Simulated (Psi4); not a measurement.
# InH2Cl (SMILES [H][In]([H])[Cl]) at CAM-B3LYP/def2-SVP (core potential, sweep point 3)

Aim: the vertical ionisation energy of InH2Cl at CAM-B3LYP/def2-SVP (core potential, sweep point 3), from 2 runs. 

The results are computed with Psi4 1.11.

4 further runs of the same task are left out: 4 set aside as unsound or not needed.

### Step 1. The structure to begin with

InH2Cl has 4 atoms, charge 0, and is taken as a singlet. SMILES: `[H][In]([H])[Cl]`. The shape comes from GFN2-xTB, which is rough for such elements, and wasn't checked as a minimum.

Bond lengths: In1–Cl4 2.278 Å, In1–H2 1.713 Å, In1–H3 1.713 Å. Angles: H2–In1–Cl4 120.3°, H3–In1–Cl4 120.3°, H2–In1–H3 119.4°.

### Step 2. The energy at CAM-B3LYP/def2-SVP (core potential, sweep point 3)

Contents of clh2in.inp:

```
memory 1600 MB

molecule {
  0 1
  In     0.070210     0.117850    -0.000370
  H      1.783010     0.101380     0.011370
  H     -0.755080     1.618480    -0.019870
  Cl    -1.098140    -1.837720     0.008870
  symmetry c1
}

set {
  basis def2-SVP
  puream true
  scf_type pk
  dft_radial_points 35
  dft_spherical_points 110
}

energy("cam-b3lyp")
```

On the command line:

```bash
$ psi4 -i clh2in.inp -o clh2in.out -n 1
```

clh2in.out:

```text
[...]
    !!!  WARNING: ECP capability is in beta. Please check occupations closely.  !!!
[...]
  Running in c1 symmetry.
[...]
  Nuclear repulsion =  101.265289562941149
[...]
  Multiplicity = 1
[...]
  Nalpha       = 20
  Nbeta        = 20
[...]
    Number of basis functions: 54
[...]
   @RKS iter   1:  -651.34908160701707   -1.11798e+00   5.22762e-03 DIIS/ADIIS
[...]
   @RKS iter   7:  -651.39398124844968   -2.19602e-08   4.68318e-07 DIIS
[...]
    Orbital Energies [Eh]
    ---------------------
    Doubly Occupied:
       1A   -101.550542     2A     -9.504863     3A     -7.271598
       4A     -7.266673     5A     -7.265447     6A     -4.775824
       7A     -3.186426     8A     -3.177580     9A     -3.173991
      10A     -0.904364    11A     -0.865815    12A     -0.864816
      13A     -0.862535    14A     -0.860537    15A     -0.828039
      16A     -0.512329    17A     -0.395437    18A     -0.392613
      19A     -0.376178    20A     -0.342605
[...]
  @RKS Final Energy:  -651.39398124844968
   => Energetics <=
    Nuclear Repulsion Energy =            101.2652895629411489
    One-Electron Energy =               -1173.3028913155512782
    Two-Electron Energy =                 454.8028562474815999
    DFT Exchange-Correlation Energy =     -34.1592357433212825
    Empirical Dispersion Energy =           0.0000000000000000
    VV10 Nonlocal Energy =                  0.0000000000000000
    Total Energy =                       -651.3939812484496770
[...]
 Multipole Moments:
 ------------------------------------------------------------------------------------
     Multipole            Electronic (a.u.)      Nuclear  (a.u.)        Total (a.u.)
 ------------------------------------------------------------------------------------
 L = 1.  Multiply by 2.5417464519 to convert [e a0] to [Debye]
 Dipole X            :         16.3185942          -15.9692307            0.3493635
 Dipole Y            :         27.3166272          -26.7309688            0.5856584
 Dipole Z            :         -0.1277026            0.1252654           -0.0024373
 Magnitude           :                                                    0.6819505
[...]
```

It took 2.1 s on 1 thread of Intel Xeon Platinum 8488C (Sapphire Rapids), shared host; peak memory 0.24 GiB.

### Step 3. The doublet cation

Contents of job.inp:

```
memory 1.6 GB

molecule {
  1 2
  In     0.070210     0.117850    -0.000370
  H      1.783010     0.101380     0.011370
  H     -0.755080     1.618480    -0.019870
  Cl    -1.098140    -1.837720     0.008870
  symmetry c1
}

set {
  basis def2-SVP
  reference uks
  puream true
  scf_type pk
  dft_radial_points 35
  dft_spherical_points 110
  maxiter 150
}

e_tot, wfn = energy("cam-b3lyp", return_wfn=True)
print_variables()
```

On the command line:

```bash
$ psi4 -n 1 job.inp job.out
```

job.out:

```text
[...]
    !!!  WARNING: ECP capability is in beta. Please check occupations closely.  !!!
[...]
  Running in c1 symmetry.
[...]
  Nuclear repulsion =  101.265289562941149
[...]
  Multiplicity = 2
[...]
  Nalpha       = 20
  Nbeta        = 19
[...]
    Number of basis functions: 54
[...]
   @UKS iter   1:  -650.97470628317046   -7.43606e-01   4.00773e-03 ADIIS/DIIS
[...]
   @UKS iter  10:  -651.00819758296745   -3.79562e-07   8.56524e-07 DIIS
[...]
   @S^2 Observed:                7.734959408E-01
[...]
    Orbital Energies [Eh]
    ---------------------
    Alpha Occupied:
       1A   -101.826014     2A     -9.778401     3A     -7.546662
       4A     -7.542622     5A     -7.537213     6A     -5.033012
       7A     -3.439428     8A     -3.435098     9A     -3.434762
      10A     -1.163921    11A     -1.124130    12A     -1.123385
      13A     -1.116935    14A     -1.116208    15A     -1.087206
      16A     -0.771607    17A     -0.664980    18A     -0.651487
      19A     -0.621367    20A     -0.621340
    Alpha Virtual:
      21A     -0.243342    22A     -0.219847    23A     -0.125387
      24A     -0.085370    25A     -0.036185    26A     -0.007691
[...]
  @UKS Final Energy:  -651.00819758296745
   => Energetics <=
    Nuclear Repulsion Energy =            101.2652895629411489
    One-Electron Energy =               -1162.9567060045458220
    Two-Electron Energy =                 444.6382960053222178
    DFT Exchange-Correlation Energy =     -33.9550771466850847
    Empirical Dispersion Energy =           0.0000000000000000
    VV10 Nonlocal Energy =                  0.0000000000000000
    Total Energy =                       -651.0081975829674548
[...]
 Multipole Moments:
 ------------------------------------------------------------------------------------
     Multipole            Electronic (a.u.)      Nuclear  (a.u.)        Total (a.u.)
 ------------------------------------------------------------------------------------
 L = 1.  Multiply by 2.5417464519 to convert [e a0] to [Debye]
 Dipole X            :         16.4320969          -15.9692307            0.4628662
 Dipole Y            :         27.5050267          -26.7309688            0.7740579
 Dipole Z            :         -0.1288367            0.1252654           -0.0035713
 Magnitude           :                                                    0.9019000
[...]
```

Wall time 2.4 s (1 thread of Intel Xeon Platinum 8488C (Sapphire Rapids), shared host); peak memory 0.24 GiB.

### Step 4. Outcome

At CAM-B3LYP/def2-SVP (core potential, sweep point 3):

| quantity | value |
| --- | --- |
| singlet InH2Cl: total energy | -651.39398 Eh |
| singlet InH2Cl: dipole moment | 1.73 D |
| singlet InH2Cl: HOMO energy | -9.32 eV |
| singlet InH2Cl: LUMO energy | -0.95 eV |
| singlet InH2Cl: HOMO–LUMO gap | 8.37 eV |
| doublet cation: total energy | -651.00820 Eh |
| doublet cation: HOMO energy (highest over α and β) | -16.07 eV |
| doublet cation: LUMO energy (lowest over α and β) | -11.66 eV |
| doublet cation: ⟨S²⟩ | 0.773 |
| vertical ionisation energy (to the doublet cation) | 10.498 eV |

In words: The vertical ionisation energy comes to 10.50 eV (1013 kJ/mol). −ε(HOMO) before ionisation, 9.32 eV, is 1.17 eV below this ionisation energy.
